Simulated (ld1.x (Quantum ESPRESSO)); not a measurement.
# A PAW potential for Sn, from input to tests

Aim: build the potential from the settings below, then test how well it stands in for the atom: other configurations, scattering, ghost states and the plane-wave cutoff that it needs.

Program: ld1.x (Quantum ESPRESSO) 7.5. Reference atom: PBE, scalar-relativistic, spherical and spin-unpolarised. All values are calculated.

**1. The design**

Typed settings, in words:

| Quantity | Value |
| --- | --- |
| element | tin (Sn, Z = 50) |
| type | PAW |
| frozen core | [Kr] |
| valence charge | 14 |
| reference configuration | 4d10 5s2 5p1.5 (charge +0.5) |
| partial waves | 5s (bound): rcut 1.40, rcutus 1.90 bohr; 5s channel at 0.75 Ry: rcut 1.40, rcutus 1.90 bohr; 5p (bound): rcut 2.45, rcutus 2.85 bohr; 5p channel at 0.05 Ry: rcut 2.45, rcutus 2.85 bohr; 4d (bound): rcut 1.15, rcutus 1.25 bohr; 4d channel at 0.95 Ry: rcut 1.15, rcutus 1.25 bohr |
| local potential | all-electron potential smoothed inside 2.75 bohr (lloc = -1) |
| core correction | a·sin(br)/r model core, default radius (core density twice the valence density) |
| augmentation charge | PSQ, inside the norm-conserving radii |

An earlier all-electron run gives the scale for the radii.

All-electron outer shells of the reference configuration (PBE, scalar-relativistic, ld1.x):

```
shell  level (eV)  outermost node (bohr)  outermost maximum (bohr)
   4s     -137.71                   0.40                      0.74
   4p      -93.48                   0.41                      0.79
   4d      -29.61                   0.39                      0.88
   5s      -14.02                   0.98                      1.99
   5p       -6.83                   1.09                      2.49
```

**2. Generation**

Contents of Sn.in:

```
 &input
   title='Sn', zed=50., rel=1, dft='PBE', iswitch=3,
   config='[Kr] 4d10 5s2 5p1.5',
   nld=3, rlderiv=3.10, eminld=-4.0, emaxld=5.0, deld=0.02
 /
 &inputp
   pseudotype=3, lpaw=.true., tm=.true., lloc=-1, rcloc=2.75,
   nlcc=.true.,
   which_augfun='PSQ', rmatch_augfun_nc=.true.,
   file_pseudopw='Sn.UPF', file_wfcaegen='ae.wfc', file_wfcncgen='nc.wfc', file_beta='beta', file_chi='chi', file_wfcusgen='us.wfc'
 /
6
5S  1  0   2.00   0.00  1.40  1.90  0.0
5S  1  0   0.00   0.75  1.40  1.90  0.0
5P  2  1   1.50   0.00  2.45  2.85  0.0
5P  2  1   0.00   0.05  2.45  2.85  0.0
4D  3  2  10.00   0.00  1.15  1.25  0.0
4D  3  2   0.00   0.95  1.15  1.25  0.0
 &test
   configts(1)='4d10 5s2 5p1.5'
 /
```

On the command line:

```console
$ ld1.x < Sn.in > Sn.out
```

What the program wrote to Sn.out (without the banner and most projector matrices):

```text
     Program LD1 v.7.5
     --------------------------- All-electron run ----------------------------

     Sn
     scalar relativistic calculation

     atomic number is 50.00
     dft =PBE   lsd =0 sic =0 latt =0  beta=0.20 tr2=1.0E-14
     Exchange-correlation= PBE
                           (   1   4   3   4   0   0   0)
     mesh =1243 r(mesh) = 100.78374 a.u. xmin = -7.00 dx = 0.01250
     1 Ry =  13.60569312 eV, c = 137.03599908

     n l     nl                  e(Ry)          e(Ha)          e(eV)
     1 0     1S 1( 2.00)     -2132.7888     -1066.3944    -29018.0701
     2 0     2S 1( 2.00)      -322.2104      -161.1052     -4383.8959
     2 1     2P 1( 6.00)      -289.2716      -144.6358     -3935.7411
     3 0     3S 1( 2.00)       -62.4028       -31.2014      -849.0327
     3 1     3P 1( 6.00)       -51.6397       -25.8198      -702.5939
     4 0     4S 1( 2.00)       -10.1214        -5.0607      -137.7082
     4 1     4P 1( 6.00)        -6.8706        -3.4353       -93.4787
     3 2     3D 1(10.00)       -35.0741       -17.5370      -477.2074
     4 2     4D 1(10.00)        -2.1763        -1.0882       -29.6102
     5 0     5S 1( 2.00)        -1.0307        -0.5154       -14.0235
     5 1     5P 1( 1.50)        -0.5018        -0.2509        -6.8270

     final scf error:  2.0E-15 reached in  26 iterations

     Etot =  -12354.218616 Ry,   -6177.109308 Ha, -168087.707268 eV

     Ekin =   12898.979079 Ry,    6449.489539 Ha,  175499.550945 eV
     Encl =  -29861.445185 Ry,  -14930.722593 Ha, -406285.659402 eV
     Eh   =    4937.588115 Ry,    2468.794057 Ha,   67179.308659 eV
     Exc  =    -329.340625 Ry,    -164.670312 Ha,   -4480.907471 eV

     normalization and overlap integrals

     s(1S/1S) =  1.000000  <r> =   0.0291  <r2> =    0.0011  r(max) =   0.0188
     s(2S/2S) =  1.000000  <r> =   0.1255  <r2> =    0.0186  r(max) =   0.1054
     s(2P/2P) =  1.000000  <r> =   0.1096  <r2> =    0.0147  r(max) =   0.0853
     s(3S/3S) =  1.000000  <r> =   0.3393  <r2> =    0.1317  r(max) =   0.3090
     s(3P/3P) =  1.000000  <r> =   0.3377  <r2> =    0.1323  r(max) =   0.3013
     s(4S/4S) =  1.000000  <r> =   0.8186  <r2> =    0.7582  r(max) =   0.7412
     s(4P/4P) =  1.000000  <r> =   0.8858  <r2> =    0.8969  r(max) =   0.7890
     s(3D/3D) =  1.000000  <r> =   0.3146  <r2> =    0.1175  r(max) =   0.2498
     s(4D/4D) =  1.000000  <r> =   1.0980  <r2> =    1.4344  r(max) =   0.8829
     s(5S/5S) =  1.000000  <r> =   2.3525  <r2> =    6.2997  r(max) =   1.9897
     s(5P/5P) =  1.000000  <r> =   3.0551  <r2> =   10.7925  r(max) =   2.4917

     ------------------------ End of All-electron run ------------------------

     --------------------- Generating PAW atomic setup --------------------

      Generating local potential from pseudized AE potential:
      Matching radius rcloc =   2.7500

      Local pseudo, rcloc= 2.754 Estimated cut-off energy=     3.16 Ry

      Computing core charge for nlcc:

       r > 0.65 : true rho core
       r < 0.65 : rho core = a sin(br)/r    a=  25.84  b=   3.28

      Integrated core pseudo-charge :  11.44
      Wfc-us  5S rcutus= 1.893  Estimated cut-off energy=    12.11 Ry
      Wfc-us  5S rcutus= 1.893  Estimated cut-off energy=    14.69 Ry
      Wfc-us  5P rcutus= 2.823  Estimated cut-off energy=     9.62 Ry
      Wfc-us  5P rcutus= 2.823  Estimated cut-off energy=    10.96 Ry
      Wfc-us  4D rcutus= 1.237  Estimated cut-off energy=    75.57 Ry
      Wfc-us  4D rcutus= 1.237  Estimated cut-off energy=    93.25 Ry

     Required augmentation: PSQ   radius:    2.850000

     Q pseudized with Bessel functions
     Expected ecutrho=     321.1989 due to l1=  2   l2=  2

     Estimated PAW energy = -441.590824 Ryd

     The PAW screened D coefficients
     0.42691     0.47915     0.00000     0.00000     0.00000     0.00000
     0.47915     0.52445     0.00000     0.00000     0.00000     0.00000
     0.00000     0.00000     0.32006     0.25975     0.00000     0.00000
     0.00000     0.00000     0.25975     0.21272     0.00000     0.00000
     0.00000     0.00000     0.00000     0.00000    -7.77513    -4.69208
     0.00000     0.00000     0.00000     0.00000    -4.69208    -3.25733

     The PAW descreened D coefficients (US)
     0.49292     0.51272     0.00000     0.00000     0.00000     0.00000
     0.51272     0.52395     0.00000     0.00000     0.00000     0.00000
     0.00000     0.00000    -0.01455    -0.05060     0.00000     0.00000
     0.00000     0.00000    -0.05060    -0.07125     0.00000     0.00000
     0.00000     0.00000     0.00000     0.00000    -7.17924    -4.26558
     0.00000     0.00000     0.00000     0.00000    -4.26558    -2.94166

     ------------------- End of pseudopotential generation -------------------

     [... the all-electron block is printed once more ...]


     Computing logarithmic derivative in   3.10107
     Computing logarithmic derivative in   3.10107
     Computing the partial wave expansion
     R is outside the sphere for l=    0 j= 0.00
     R is outside the sphere for l=    0 j= 0.00
     R is outside the sphere for l=    1 j= 0.00
     R is outside the sphere for l=    1 j= 0.00
     R is outside the sphere for l=    2 j= 0.00
     R is outside the sphere for l=    2 j= 0.00

     ---------------------- Testing the pseudopotential ----------------------

     Sn
     scalar relativistic calculation

     atomic number is 50.00   valence charge is 14.00
     dft = SLA  PW   PBX  PBC   lsd =0 sic =0 latt =0  beta=0.20 tr2=1.0E-14
     mesh =1243 r(mesh) = 100.78374 xmin = -7.00 dx = 0.01250

     n l     nl             e AE (Ry)        e PS (Ry)    De AE-PS (Ry)
     3 2     4D   1(10.00)       -2.17631       -2.17631        0.00000
     1 0     5S   1( 2.00)       -1.03071       -1.03071        0.00000
     2 1     5P   1( 1.50)       -0.50178       -0.50178        0.00000

     eps = 3.0E-15  iter =  3

     Etot =  -12354.218616 Ry,   -6177.109308 Ha, -168087.707268 eV
     Etotps =  -441.590827 Ry,    -220.795414 Ha,   -6008.149279 eV

     Ekin =     255.934383 Ry,     127.967192 Ha,    3482.164676 eV
     Encl =    -485.233216 Ry,    -242.616608 Ha,   -6601.934236 eV
     Ehrt =     117.048631 Ry,      58.524315 Ha,    1592.527753 eV
     Ecxc =    -329.340625 Ry,    -164.670312 Ha,   -4480.907471 eV
     (Ecc =     -23.195753 Ry,     -11.597877 Ha,    -315.594299 eV)

     ---------------------- End of pseudopotential test ----------------------
```

It took 2.6 s on 1 thread of Neoverse-N1, shared host. This counts the later configuration tests of the new file too.

Partial waves on a coarse radial grid (AE all-electron, PS pseudo):

```tsv
r (bohr)	5s AE	5s PS
0.143	-0.0045	0.0255
0.285	0.2135	0.0551
0.428	-0.0941	0.0926
0.570	-0.3295	0.1402
0.713	-0.3365	0.1994
0.855	-0.1880	0.2688
0.998	0.0216	0.3470
1.140	0.2283	0.4292
1.283	0.4055	0.5115
1.425	0.5414	0.5875
1.568	0.6385	0.6530
1.710	0.7000	0.7024
1.853	0.7331	0.7331
1.995	0.7432	0.7432
2.138	0.7359	0.7359
2.280	0.7156	0.7156
2.423	0.6859	0.6859
2.565	0.6501	0.6501
2.708	0.6101	0.6101
2.850	0.5683	0.5683
2.992	0.5257	0.5257
3.135	0.4833	0.4833
3.278	0.4420	0.4420
3.420	0.4028	0.4028
3.563	0.3654	0.3654
3.705	0.3306	0.3306
```

**3. Transferability test**

Contents of Sn.test.in:

```
 &input
   title='Sn', zed=50., rel=1, dft='PBE', iswitch=2,
   config='[Kr] 4d10 5s2 5p1.5'
 /
 &test
   file_pseudo='Sn.UPF', nconf=8,
   configts(1)='4d10 5s2 5p1.5',
   configts(2)='4d10 5s2 5p2',
   configts(3)='4d10 5s2 5p1',
   configts(4)='4d10 5s2 5p0',
   configts(5)='4d10 5s1 5p3',
   configts(6)='4d9 5s2 5p3',
   configts(7)='4d10 5s1 5p0',
   configts(8)='4d10 5s0 5p4'
 /
```

On the command line:

```console
$ ld1.x < Sn.test.in > Sn.test.out
```

Sn.test.out, the pseudopotential blocks:

```text
     ---------------------- Testing the pseudopotential ----------------------

     Sn
     scalar relativistic calculation

     atomic number is 50.00   valence charge is 14.00
     dft =SLA  PW   PBX  PBC   lsd =0 sic =0 latt =0  beta=0.20 tr2=1.0E-14
     mesh =1243 r(mesh) = 100.78374 xmin = -7.00 dx = 0.01250

     n l     nl             e AE (Ry)        e PS (Ry)    De AE-PS (Ry)
     3 2     4D   1(10.00)       -2.17631       -2.17631        0.00000
     1 0     5S   1( 2.00)       -1.03071       -1.03071        0.00000
     2 1     5P   1( 1.50)       -0.50178       -0.50178        0.00000

     eps = 3.0E-15  iter =  3

     Etot =  -12354.218616 Ry,   -6177.109308 Ha, -168087.707269 eV
     Etotps =  -441.590827 Ry,    -220.795414 Ha,   -6008.149279 eV

     Ekin =     255.934383 Ry,     127.967192 Ha,    3482.164676 eV
     Encl =    -485.233216 Ry,    -242.616608 Ha,   -6601.934236 eV
     Ehrt =     117.048631 Ry,      58.524315 Ha,    1592.527753 eV
     Ecxc =    -329.340625 Ry,    -164.670312 Ha,   -4480.907471 eV
     (Ecc =     -23.195753 Ry,     -11.597877 Ha,    -315.594299 eV)

     ---------------------- End of pseudopotential test ----------------------

     ---------------------- Testing the pseudopotential ----------------------

     Sn
     [...]
     n l     nl             e AE (Ry)        e PS (Ry)    De AE-PS (Ry)
     3 2     4D   1(10.00)       -1.89914       -1.89892       -0.00022
     1 0     5S   1( 2.00)       -0.77532       -0.77531       -0.00002
     2 1     5P   1( 2.00)       -0.27151       -0.27152        0.00001

     eps = 8.5E-15  iter = 12

     Etot =  -12354.410875 Ry,   -6177.205437 Ha, -168090.323077 eV
     Etotps =  -441.783131 Ry,    -220.891566 Ha,   -6010.765710 eV
     dEtot_ae =      -0.192258 Ry
     dEtot_ps =      -0.192304 Ry,   Delta E=       0.000046 Ry

     [...]
     ---------------------- End of pseudopotential test ----------------------

     ---------------------- Testing the pseudopotential ----------------------

     Sn
     [...]
     n l     nl             e AE (Ry)        e PS (Ry)    De AE-PS (Ry)
     3 2     4D   1(10.00)       -2.48469       -2.48501        0.00033
     1 0     5S   1( 2.00)       -1.30909       -1.30912        0.00003
     2 1     5P   1( 1.00)       -0.75374       -0.75373       -0.00001

     eps = 5.5E-16  iter = 14

     Etot =  -12353.905608 Ry,   -6176.952804 Ha, -168083.448573 eV
     Etotps =  -441.277751 Ry,    -220.638876 Ha,   -6003.889662 eV
     dEtot_ae =       0.313008 Ry
     dEtot_ps =       0.313076 Ry,   Delta E=      -0.000068 Ry

     [...]
     ---------------------- End of pseudopotential test ----------------------

     ---------------------- Testing the pseudopotential ----------------------

     Sn
     [...]
     n l     nl             e AE (Ry)        e PS (Ry)    De AE-PS (Ry)
     3 2     4D   1(10.00)       -3.17575       -3.17721        0.00146
     1 0     5S   1( 2.00)       -1.91763       -1.91786        0.00023
     2 1     5P   1( 0.00)       -1.30765       -1.30769        0.00004

     eps = 7.1E-15  iter =  8

     Etot =  -12352.880119 Ry,   -6176.440059 Ha, -168069.496083 eV
     Etotps =  -440.252001 Ry,    -220.126001 Ha,   -5989.933627 eV
     dEtot_ae =       1.338497 Ry
     dEtot_ps =       1.338826 Ry,   Delta E=      -0.000328 Ry

     [...]
     ---------------------- End of pseudopotential test ----------------------

     ---------------------- Testing the pseudopotential ----------------------

     Sn
     [...]
     n l     nl             e AE (Ry)        e PS (Ry)    De AE-PS (Ry)
     3 2     4D   1(10.00)       -2.00782       -2.00715       -0.00067
     1 0     5S   1( 1.00)       -0.83895       -0.83891       -0.00003
     2 1     5P   1( 3.00)       -0.31727       -0.31730        0.00004

     eps = 5.0E-15  iter =  9

     Etot =  -12353.897991 Ry,   -6176.948995 Ha, -168083.344936 eV
     Etotps =  -441.270256 Ry,    -220.635128 Ha,   -6003.787687 eV
     dEtot_ae =       0.320626 Ry
     dEtot_ps =       0.320571 Ry,   Delta E=       0.000054 Ry

     [...]
     ---------------------- End of pseudopotential test ----------------------

     ---------------------- Testing the pseudopotential ----------------------

     Sn
     [...]
     n l     nl             e AE (Ry)        e PS (Ry)    De AE-PS (Ry)
     3 2     4D   1( 9.00)       -2.32176       -2.30880       -0.01296  !
     1 0     5S   1( 2.00)       -0.91758       -0.91816        0.00059
     2 1     5P   1( 3.00)       -0.35217       -0.35244        0.00027

     eps = 5.6E-15  iter = 13

     Etot =  -12352.612679 Ry,   -6176.306339 Ha, -168065.857372 eV
     Etotps =  -439.988369 Ry,    -219.994184 Ha,   -5986.346723 eV
     dEtot_ae =       1.605938 Ry
     dEtot_ps =       1.602458 Ry,   Delta E=       0.003480 Ry

     [...]
     ---------------------- End of pseudopotential test ----------------------

     ---------------------- Testing the pseudopotential ----------------------

     Sn
     [...]
     n l     nl             e AE (Ry)        e PS (Ry)    De AE-PS (Ry)
     3 2     4D   1(10.00)       -4.04706       -4.04951        0.00245
     1 0     5S   1( 1.00)       -2.64311       -2.64387        0.00076
     2 1     5P   1( 0.00)       -1.96962       -1.97025        0.00063

     eps = 9.0E-15  iter =  8

     Etot =  -12350.603760 Ry,   -6175.301880 Ha, -168038.524645 eV
     Etotps =  -437.974760 Ry,    -218.987380 Ha,   -5958.950186 eV
     dEtot_ae =       3.614856 Ry
     dEtot_ps =       3.616067 Ry,   Delta E=      -0.001210 Ry

     [...]
     ---------------------- End of pseudopotential test ----------------------

     ---------------------- Testing the pseudopotential ----------------------

     Sn
     [...]
     n l     nl             e AE (Ry)        e PS (Ry)    De AE-PS (Ry)
     3 2     4D   1(10.00)       -2.10929       -2.10879       -0.00050
     1 0     5S   1( 0.00)       -0.89659       -0.89657       -0.00003
     2 1     5P   1( 4.00)       -0.35892       -0.35895        0.00003

     eps = 9.7E-15  iter = 13

     Etot =  -12353.368240 Ry,   -6176.684120 Ha, -168076.137310 eV
     Etotps =  -440.740519 Ry,    -220.370260 Ha,   -5996.580253 eV
     dEtot_ae =       0.850376 Ry
     dEtot_ps =       0.850308 Ry,   Delta E=       0.000069 Ry

     [...]
     ---------------------- End of pseudopotential test ----------------------
```

The tests as a table, with energies relative to 4d10 5s2 5p1.5.

| valence configuration | charge | ΔE all-electron (eV) | error AE − PS (meV) |
| --- | --- | --- | --- |
| 4d10 5s2 5p2 | 0 | -2.616 | +0.6 |
| 4d10 5s2 5p1 | +1 | 4.259 | -0.9 |
| 4d10 5s2 5p0 | +2 | 18.211 | -4.5 |
| 4d10 5s1 5p3 | 0 | 4.362 | +0.7 |
| 4d9 5s2 5p3 | 0 | 21.850 | +47 |
| 4d10 5s1 5p0 | +3 | 49.183 | -16 |
| 4d10 5s0 5p4 | 0 | 11.570 | +0.9 |

**4. Logarithmic derivatives**

Taken from the files of the generation run. The phase is arctan(r·u′/u) with u = r·R, unwrapped, with energies in Ry. A pole is an energy at which the radial function vanishes at the test radius. The pseudo phase is shifted by a multiple of π to meet the all-electron one at the reference energy. Levels narrower than the energy grid can be missing from the poles. The last column is the largest difference on the grid between −1 and +1 Ry.

```tsv
channel	radius (bohr)	reference (Ry)	poles AE	poles PS	window around the reference with phases within 0.05 rad (Ry)	largest difference near zero (rad)
s	3.10	-1.03	-0.45	-0.45	the whole range	0.000
p	3.10	-0.50	0.53	0.53, 4.93	below 2.4	0.000
d	3.10	-2.18	-2.16, 2.27	-2.16, 2.28	below 4.4	0.001
```

Phases (rad) along the scan:

```tsv
E (Ry)	d AE	d PS	p AE	p PS
-4.00	1.403	1.403	1.390	1.390
-3.52	1.390	1.390	1.375	1.374
-3.04	1.373	1.373	1.354	1.353
-2.56	1.343	1.343	1.324	1.324
-2.08	-1.728	-1.728	1.278	1.278
-1.60	-1.819	-1.819	1.194	1.194
-1.12	-1.875	-1.874	0.978	0.978
-0.64	-1.964	-1.964	-0.092	-0.092
-0.16	-2.163	-2.162	-1.274	-1.274
0.32	-2.839	-2.838	-1.518	-1.518
0.80	-4.080	-4.080	-1.625	-1.625
1.28	-4.481	-4.481	-1.704	-1.706
1.76	-4.627	-4.627	-1.795	-1.800
2.24	-4.708	-4.707	-1.949	-1.971
2.72	-4.768	-4.767	-2.382	-2.564
3.20	-4.828	-4.825	-3.704	-4.033
3.68	-4.903	-4.896	-4.322	-4.456
4.16	-5.037	-5.017	-4.504	-4.595
4.64	-5.429	-5.327	-4.588	-4.674
```

**5. Cutoff and ghost test in a Bessel basis**

This step uses the generator's waves and projectors in a separate script. Basis: spherical Bessel functions vanishing at 20 bohr, q² up to the cutoff; potential fixed at the reference.

All-electron valence levels (Ry): 5s -1.0307, 5p -0.5018, 4d -2.1763. The lowest levels of each channel (Ry) by cutoff; the last column sums, over occupied levels, occupation times the distance from the level at 400 Ry. A positive value at high cutoff is not a bound level.

```tsv
cutoff (Ry)	s #1	p #1	d #1	f #1	Σ f·Δε (mRy)
8	-1.0240	-0.5016	-0.2553	0.0280	19225.3
21	-1.0306	-0.5019	-1.0729	0.0280	11035.8
40	-1.0308	-0.5019	-1.9949	0.0280	1815.4
70	-1.0308	-0.5019	-2.1749	0.0280	15.4
100	-1.0308	-0.5019	-2.1757	0.0280	6.8
110	-1.0308	-0.5019	-2.1761	0.0280	3.5
160	-1.0308	-0.5019	-2.1763	0.0280	0.9
200	-1.0308	-0.5019	-2.1764	0.0280	0.3
400	-1.0308	-0.5019	-2.1764	0.0280	0.0
```

The sum stays within 10 mRy from 100 Ry and within 1 mRy from 160 Ry. The sum leaves out empty levels, which can need more. Ghost test: no level below the all-electron spectrum of its channel (s, p, d, f tested).

**6. Summary of results**

| quantity | value |
| --- | --- |
| cutoffs for 10 and 1 mRy, occupied levels | 100 Ry and 160 Ry |
| bound ghosts | none found |
| largest test error (AE − PS) | +47 meV, for 4d9 5s2 5p3 |
| largest phase difference near zero energy, channels read | 0.001 rad |
| lowest eigenvalue of the overlap (Bessel basis) | 0.616 (p) |
| density cutoff estimated by the generator | 321 Ry |

**Reading.** By total energies transferability is fair: the largest error is 47 meV on 21.8 eV, for 4d9 5s2 5p3. By its cutoff, 100 Ry for the looser tolerance, it is hard. The slowest occupied level is 4d: taken alone it needs 100 Ry to come within 1 mRy, against 12 Ry for 5s. It is free of bound ghosts as far as tested. Near zero energy the phases of the channels with partial waves agree within 0.001 rad. These are tests on the free atom; a crystal test is still owed.
